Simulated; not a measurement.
# Ge2Sb2Te5: relaxing cell and atoms and single point, part 2 of 2

Aim: for Ge2Sb2Te5, 2 runs in a chain (relaxing cell and atoms and single point).

DFT r2SCAN+rVV10, scalar-relativistic, plane waves, PAW. The steps go on from the part before.

**3. Single point: mesh 12×12×3**

It takes the final geometry of step 2.

Input file input.yaml:

```yaml
crystal:
  lattice:
    - [4.2118783009, 0.0, 0.0]
    - [-2.1059391505, 3.6475936063, 0.0]
    - [0.0, 0.0, 17.7055328208]
  atoms:
    - { symbol: Te, position: [0.0, 0.0, 0.0] }
    - { symbol: Sb, position: [0.6666666667, 0.3333333333, 0.1138733979] }
    - { symbol: Sb, position: [0.3333333333, 0.6666666667, 0.8861266021] }
    - { symbol: Te, position: [0.3333333333, 0.6666666667, 0.2122975366] }
    - { symbol: Te, position: [0.6666666667, 0.3333333333, 0.7877024634] }
    - { symbol: Ge, position: [0.0, 0.0, 0.3342626398] }
    - { symbol: Ge, position: [0.0, 0.0, 0.6657373602] }
    - { symbol: Te, position: [0.6666666667, 0.3333333333, 0.4134799914] }
    - { symbol: Te, position: [0.3333333333, 0.6666666667, 0.5865200086] }
scf:
  occupations: { method: gaussian, width: 0.01 }
  n_extra_bands: 8
output:
  forces: true
  stress: true
  eigenvalues: true
kpoints:
  mp_grid: { grid: [12, 12, 3] }
hamiltonian:
  xc: r2scan
  dispersion: rvv10
```

Command:

```sh
dft run input.yaml --threads 8 --pin off --max-ram 24576MiB --backend cpu --events-out ev --progress --plain --runs-dir out
```

Output:

```text
Warning: RAYON_NUM_THREADS=8 ignored (pool sized by the plan → 8); use --threads N
scf.n_extra_bands = 8 over 69 filled bands (N_el = 138.0): the run solves 77 bands
Engine: dft, aarch64-unknown-linux-gnu
Pseudopotentials: kind: paw
Pseudopotential: Te, paw, valence charge 16, recommended cutoff 500 eV (meta_gga), Te.paw
Pseudopotential: Sb, paw, valence charge 15, recommended cutoff 500 eV (meta_gga), Sb.paw
Pseudopotential: Ge, paw, valence charge 14, recommended cutoff 500 eV (meta_gga), Ge.paw
Functional definition: r2SCAN+rVV10
  parameter k0 = 0.174
  parameter k1 = 0.065
  parameter a1 = 4.9479
  exchange = r2scan_x(k0 = k0, k1 = k1, a1 = a1)
  correlation = r2scan_c + rvv10(11.95, 0.0093)
Crystal: 9 atoms, lattice volume = 272.014 Å³
Basis set: ecut = 500 eV, 6971 PW (Γ), exchange–correlation on 144×144×600 points (64 copies of the dense FFT grid, shifted against one another)
Bands: 77, of which v1, the nominal top of the filled ones, is band 69 counted from 1 (68 counted from 0)
Symmetry: 12 space group operations
Space group: P-3m1 (ITA 164), of the structure as read, at distance tolerance 6.5e-5 Å
k-points: 50 of 432
Non-local potential: Te, projectors of the file, l = 0: 2, l = 1: 2, l = 2: 2, l = 3: 2
Non-local potential: Sb, projectors of the file, l = 0: 2, l = 1: 2, l = 2: 2, l = 3: 2
Non-local potential: Ge, projectors of the file, l = 0: 2, l = 1: 2, l = 2: 3, l = 3: 1
PAW form: soft (Blöchl's): semilocal exchange-correlation on the pseudo side does not see the compensation charge
rVV10 density: all electrons in the spheres
PAW frozen core: Te, regenerated for the run's functional (the file was generated under x = pbe(κ = 0.804, μ = 0.2195149727645171), c = pbe(β = 0.06672455060314922))
PAW frozen core: Sb, regenerated for the run's functional (the file was generated under x = pbe(κ = 0.804, μ = 0.2195149727645171), c = pbe(β = 0.06672455060314922))
PAW frozen core: Ge, regenerated for the run's functional (the file was generated under x = pbe(κ = 0.804, μ = 0.2195149727645171), c = pbe(β = 0.06672455060314922))
PAW one-centre angular grid: Te, 590 points (default); XC on 160 Gauss nodes
PAW one-centre angular grid: Sb, 590 points (default); XC on 160 Gauss nodes
PAW one-centre angular grid: Ge, 590 points (default); XC on 160 Gauss nodes
Initial density: superposition of atomic densities (neutral atoms: chi_scale 0, normalization atom), corrected by the library's trained network
Initial wavefunctions: pseudopotential atomic-orbital guess
Functional: x = r2scan, c = r2scan + rvv10(b = 11.95, C = 0.0093); τ floored in thin density (d = 2e-4 eV/Å³)
SCF iter   1: F=—  HF=-56562.434836 eV  |F-HF|=—  |Δ(HF+E_count)|=         —  Δρ=4.62e-3  dr2=2.74e-1  dr2_τ=5.65e-3  ethr=1.77e-3  ⟨swp⟩=6.3  Hψ=14716  notcnv=0
preconditioner: auto → LDOS  [insulator: Δε(μ)=0.022 eV  Ē_g=7.810 eV  σ=0.010 eV  W_gap=0.50  n_scr=66 (ndim 8)  ℏωp=15.6 eV  f_vac=0.015  D(μ)=0.56/eV (n_scr^D=2)  ε∞_Penn≈5.0  β→1.0]
SCF iter   2: F=—  HF=-56562.497465 eV  |F-HF|=—  |Δ(HF+E_count)|=   6.26e-2  Δρ=3.62e-3  dr2=4.83e-1  dr2_τ=1.17e-3  ethr=1.99e-4  ⟨swp⟩=3.0  Hψ=6823  notcnv=0  defer=137
SCF iter   3: F=—  HF=-56562.452183 eV  |F-HF|=—  |Δ(HF+E_count)|=   4.53e-2  Δρ=7.63e-4  dr2=1.72e-2  dr2_τ=4.63e-5  ethr=1.99e-4  ⟨swp⟩=3.0  Hψ=5852  notcnv=0  defer=137
SCF iter   4: F=—  HF=-56562.451960 eV  |F-HF|=—  |Δ(HF+E_count)|=   2.24e-4  Δρ=4.61e-4  dr2=3.53e-3  dr2_τ=1.56e-5  ethr=1.24e-5  ⟨swp⟩=3.0  Hψ=5038  notcnv=0  defer=137
SCF iter   5: F=—  HF=-56562.451621 eV  |F-HF|=—  |Δ(HF+E_count)|=   3.39e-4  Δρ=1.28e-4  dr2=1.03e-4  dr2_τ=1.67e-6  ethr=2.56e-6  ⟨swp⟩=2.4  Hψ=4685  notcnv=0  defer=137
SCF iter   6: F=—  HF=-56562.451617 eV  |F-HF|=—  |Δ(HF+E_count)|=   3.91e-6  Δρ=5.23e-5  dr2=4.85e-5  dr2_τ=1.89e-7  ethr=7.48e-8  ⟨swp⟩=2.2  Hψ=5534  notcnv=0  defer=137
SCF iter   7: F=—  HF=-56562.451689 eV  |F-HF|=—  |Δ(HF+E_count)|=   7.17e-5  Δρ=1.87e-5  dr2=2.04e-6  dr2_τ=2.59e-8  ethr=3.51e-8  ⟨swp⟩=2.0  Hψ=4355  notcnv=0  defer=137
SCF iter   8: F=—  HF=-56562.451689 eV  |F-HF|=—  |Δ(HF+E_count)|=   3.81e-7  Δρ=8.00e-6  dr2=2.26e-7  dr2_τ=2.95e-9  ethr=1.48e-9  ⟨swp⟩=2.0  Hψ=4651  notcnv=0  defer=137
SCF iter   9: F=-56562.451689 eV  HF=-56562.451689 eV  |F-HF|=4.52e-9  |Δ(HF+E_count)|=   1.32e-7  Δρ=2.59e-6  dr2=2.15e-8  dr2_τ=3.30e-10  ethr=7.25e-11  ⟨swp⟩=11.2  Hψ=19462  notcnv=0
SCF 1 converged in 9 iterations: F = -56562.451689 eV  dr2 = 2.15e-8
SCF converged after 9 iterations
Free energy (F): -56562.451689 eV
Harris-Foulkes:  -56562.451689 eV  (|F-HF|=4.52e-9)
Internal energy: -56562.451641 eV  (E = F + TS)
E sigma→0 (E₀):  -56562.451665 eV
Entropy (-TS):   -0.000048 eV (-0.005 meV/atom)
Fermi energy:    9.416547 eV
--- Per-component energies (eV) ---
  E_band       = -2038.146279
  E_kinetic    = 1529.221825
  E_local      = -14505.056706  (includes V_loc(G=0)·N_el)
  E_nonlocal   = 3.536814
  E_hartree    = 7686.210432
  E_xc         = -950.341954
  E_vxc        = -894.011495  (∫ρ·V_xc dr)
  E_paw        = -36692.434488  (= ΣΔE_a)
  E_vpaw       = -3599.890923  (= ΣTr[D̂ρ^β])
  E_aug_tail   = 0.000159  (compensation charges beyond the density's cutoff)
  E_vtau       = 55.631863  (kinetic-family band-sum trace: ∫τ·v_τ [+ j·A + Jᵃ·Aᵃ] dr)
  E_ewald      = -13633.852543
  E_core_change = 0.264820  (= ΣΔE_core)
  E_smearing   = -0.000048  (= −TS)
  E_closure    = -0.000000  (closes the sum)
  Σ components = -56562.451689   (vs F -56562.451689, Δ=0.00e0)
--- Forces (eV/Å), atoms counted from 1 ---
  atom   1  Te     0.00000000     0.00000000     0.00000000
  atom   2  Sb     0.00000000    -0.00000000    -0.00277702
  atom   3  Sb     0.00000000     0.00000000     0.00277702
  atom   4  Te     0.00000000     0.00000000    -0.00323184
  atom   5  Te    -0.00000000    -0.00000000     0.00323184
  atom   6  Ge    -0.00000000    -0.00000000     0.00245487
  atom   7  Ge     0.00000000     0.00000000    -0.00245487
  atom   8  Te     0.00000000     0.00000000     0.00332046
  atom   9  Te    -0.00000000    -0.00000000    -0.00332046
  max |Σ_I F_I| component: 1.39e-17 eV/Å
--- Stress (GPa, compression-positive) ---
        0.015745      -0.000000      -0.000000
       -0.000000       0.015745       0.000000
        0.000000       0.000000       0.012293
  P = ⅓ Tr σ = 0.0146 GPa (0.146 kbar)
--- Band table (eV; the first three rows and the last of 50) ---
  k-point 0: bands = ["-29.0922", "-29.0922", "-29.0922", "-29.0922", "-29.0887", "-29.0887", "-29.0867", "-29.0867", "-29.0867", "-29.0867", "-28.8335", "-28.8226", "-28.8226", "-28.7814", "-28.7814", "-28.5962", "-28.5962", "-28.5959", "-28.5959", "-28.5593", "-28.5593", "-28.5573", "-28.5573", "-28.5447", "-28.5446", "-21.4795", "-21.4790", "-21.4787", "-21.4787", "-21.4778", "-21.4778", "-21.4741", "-21.4741", "-21.4737", "-21.4737", "-16.2593", "-16.2593", "-16.2593", "-16.2593", "-16.2426", "-16.2426", "-16.2426", "-16.2426", "-16.2367", "-16.2367", "-4.9591", "-4.5537", "-3.9555", "-3.4264", "-3.1601", "-0.4053", "0.8475", "2.6513", "2.7240", "6.2204", "6.7840", "6.7840", "6.9412", "6.9412", "7.0492", "7.4760", "7.4760", "7.5062", "7.5062", "7.6988", "7.6988", "8.1295", "8.3382", "9.4033", "9.4033", "9.4573", "9.6435", "10.3749", "10.3749", "10.6506", "11.2535", "11.2535"]
  k-point 1: bands = ["-29.0922", "-29.0922", "-29.0922", "-29.0922", "-29.0887", "-29.0887", "-29.0867", "-29.0867", "-29.0867", "-29.0867", "-28.8335", "-28.8226", "-28.8226", "-28.7814", "-28.7814", "-28.5961", "-28.5961", "-28.5959", "-28.5959", "-28.5593", "-28.5593", "-28.5573", "-28.5573", "-28.5447", "-28.5446", "-21.4795", "-21.4790", "-21.4787", "-21.4787", "-21.4778", "-21.4778", "-21.4741", "-21.4741", "-21.4737", "-21.4737", "-16.2593", "-16.2593", "-16.2593", "-16.2593", "-16.2426", "-16.2426", "-16.2426", "-16.2426", "-16.2367", "-16.2367", "-4.9553", "-4.5734", "-3.8491", "-3.6100", "-3.0567", "-0.4630", "0.9993", "2.1909", "3.1205", "6.0448", "6.7840", "6.7840", "6.9412", "6.9412", "7.3546", "7.4379", "7.4379", "7.5782", "7.5782", "7.6623", "7.6623", "7.8322", "8.4742", "9.4210", "9.4210", "9.4353", "9.6573", "10.3204", "10.3204", "10.6573", "11.3151", "11.3954"]
  k-point 2: bands = ["-29.0922", "-29.0922", "-29.0921", "-29.0921", "-29.0886", "-29.0886", "-29.0867", "-29.0867", "-29.0866", "-29.0866", "-28.8334", "-28.8226", "-28.8226", "-28.7814", "-28.7812", "-28.5961", "-28.5960", "-28.5959", "-28.5957", "-28.5594", "-28.5594", "-28.5574", "-28.5573", "-28.5446", "-28.5445", "-21.4793", "-21.4790", "-21.4788", "-21.4786", "-21.4781", "-21.4776", "-21.4741", "-21.4738", "-21.4738", "-21.4735", "-16.2595", "-16.2595", "-16.2591", "-16.2591", "-16.2428", "-16.2428", "-16.2426", "-16.2426", "-16.2366", "-16.2366", "-4.8899", "-4.4878", "-3.8925", "-3.3671", "-3.1144", "-0.3848", "0.8407", "2.5232", "2.6372", "5.8853", "6.2672", "6.4147", "6.5397", "6.7634", "6.7898", "6.9973", "7.3226", "7.3395", "7.4842", "7.7091", "7.7212", "8.3944", "8.7367", "9.2371", "9.5459", "9.6973", "9.8357", "10.3207", "10.4354", "11.0121", "11.3461", "11.5091"]
  k-point 49: bands = ["-29.0922", "-29.0922", "-29.0922", "-29.0922", "-29.0874", "-29.0874", "-29.0857", "-29.0857", "-29.0857", "-29.0857", "-28.8322", "-28.8231", "-28.8231", "-28.7799", "-28.7799", "-28.5951", "-28.5944", "-28.5944", "-28.5944", "-28.5605", "-28.5589", "-28.5589", "-28.5573", "-28.5431", "-28.5431", "-21.4814", "-21.4814", "-21.4807", "-21.4792", "-21.4757", "-21.4757", "-21.4717", "-21.4717", "-21.4715", "-21.4714", "-16.2613", "-16.2613", "-16.2576", "-16.2576", "-16.2436", "-16.2436", "-16.2434", "-16.2434", "-16.2344", "-16.2344", "-2.6991", "-2.6991", "-2.5006", "-2.1169", "-2.1169", "-1.0734", "-1.0734", "0.2986", "0.3519", "3.4408", "3.7389", "3.7389", "4.3262", "4.4196", "4.4196", "5.3632", "5.3632", "5.6740", "6.5161", "6.5161", "7.1488", "7.6447", "7.6447", "7.8816", "10.3529", "10.3529", "10.4721", "11.7280", "11.7463", "11.7463", "13.3821", "13.3821"]
```

It took 21 s on 8 threads of Arm Neoverse V2, shared host; peak memory 2.8 GiB.

**4. Summary of results**

The summary covers parts 1 to 2.

```
step   k mesh  volume (Å³/atom)  pressure (GPa)  energy above the lowest (meV/atom)  gap on the mesh (eV)     time
   2  10×10×2             30.22             0.0                                 0.0                  0.00  2.2 min
   3  12×12×3             30.22             0.0                                 0.1                  0.00     21 s
```

```
            quantity                                                                        value
relaxed cell, step 2  a = 4.212 Å, b = 4.212 Å, c = 17.706 Å, α = 90.00°, β = 90.00°, γ = 120.00°
```

In words: Spin-orbit coupling is left out for Sb, Te.
